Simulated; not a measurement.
# YbS: the cost of one run

Method: DFT r²SCAN, scalar-relativistic, plane waves, PAW.

1 further run of the same task is left out (it didn't finish).

**1. Starting point**

Symmetry: Fm-3m, No. 225, cubic system. The conventional cell has a = 5.559 Å, b = 5.559 Å, c = 5.559 Å, α = 90.00°, β = 90.00°, γ = 90.00°. Around Yb (site symmetry m-3m) lie 6 S at 2.78 Å. S (site symmetry m-3m) is surrounded by 6 Yb at 2.78 Å.

Structure file:

```
Yb S
1.0
     0.00000    2.77930    2.77930
     2.77930    0.00000    2.77930
     2.77930    2.77930    0.00000
Yb S
1 1
Direct
  0.50000 0.50000 0.50000
  0.00000 0.00000 0.00000
```

An earlier run at r²SCAN left this cell at 21.469 Å³/atom and 0.00 GPa (10×10×10 mesh).

The changes: atom 2 (S) moved 0.2 Å along x; strain e5 = -0.02, atoms carried along; all atoms moved at random (σ = 0.1 Å), cell strained at random (1 %).

**2. Atom 2 (S) moved 0.2 Å along x**

Input file input.yaml:

```yaml
crystal:
  lattice:
    - [0.0, 2.7792982078, 2.7792982078]
    - [2.7792982078, 0.0, 2.7792982078]
    - [2.7792982078, 2.7792982078, 0.0]
  atoms:
    - { symbol: Yb, position: [0.5, 0.5, 0.5] }
    - { symbol: S, position: [-0.035980306, 0.035980306, 0.035980306] }
basis:
  ecutwfc: 500
  ecutrho_ratio: 4
kpoints:
  mp_grid: { grid: [10, 10, 10] }
hamiltonian:
  xc: r2scan
scf:
  occupations: { method: gaussian, width: 0.05 }
output:
  forces: true
  stress: true
  eigenvalues: true
  write_density: true
  write_potential: true
  elf: true
  volumetric_format: npy
```

Command:

```console
$ dft run input.yaml --threads 4 --pin off --max-ram 7168MiB --backend cpu --events-out ev --progress --plain --runs-dir out
```

**Question.** How long does this run take on 4 threads of Arm Neoverse V2, shared host, and how much memory does it need?

About 6.7 s, with a peak of 0.55 GiB.
